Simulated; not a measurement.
Runs of the program on SiTe. It takes space group P6/mmm (No. 191, hexagonal). Conventional cell: a = 3.714 Å, b = 3.714 Å, c = 4.976 Å, α = 90.00°, β = 90.00°, γ = 120.00°. Si (site symmetry 6/mmm) is surrounded by 2 Te at 2.49 Å. Around Te (site symmetry 6/mmm) lie 2 Si at 2.49 Å. The cell was built by a generator and needn't be a form met in nature.

```tsv
task	level	cell	cutoff (eV)	points for each segment of the path	gap on the mesh (eV)	pressure (GPa)	relaxed volume (Å³/atom)
single point	r2SCAN0	as given	500	-	none	-1.1	-
band structure	HSEsol	as given	420	4	none	-0.6	-
relaxation of cell and atoms	HSE03	relaxed	420	-	none	0.0	(a)
relaxation of cell and atoms	PBEsol0	relaxed	420	-	none	0.0	23.57
single point	PBEsol0	as given	420	-	none	(b)	-
```

Alike in all rows: potentials or basis built-in PAW; no spin polarisation; k mesh 4 × 4 × 3; smearing fermi-dirac 0.05 eV; the mesh is coarse, so values aren't converged.

Task: Estimate the missing entries.

Result: (a) 24.23; (b) -0.4.

Caveats: all runs use coarse meshes; the PAW data sets come from PBE, with cores solved anew for the run's functional, which leaves a small shift of forces and pressure; the thresholds are loose for stress (some runs); the volume moved by over 15 % (some runs); the plane-wave basis is chosen anew once the cell has moved, so the energies of steps on either side of that aren't comparable (some runs); spin-orbit coupling is left out, which moves the levels of the heavy elements (some runs).

A k mesh can miss the band edges, and the runs leave out spin-orbit coupling on Te.

A gap of «none» marks a metal or a gap under the smearing width.

Wall times with 2 atoms in the input: PBEsol0 single point, 19 s; r2SCAN0 single point, 20 s; HSEsol band structure, 26 s; HSE03 cell relaxation, 90 s; PBEsol0 cell relaxation, 97 s. They ran on one NVIDIA H100 GPU, with 2 threads of AMD EPYC 7R13 (Zen 3). This isn't a like-for-like benchmark. The hosts were shared with other jobs. The program was a development build.
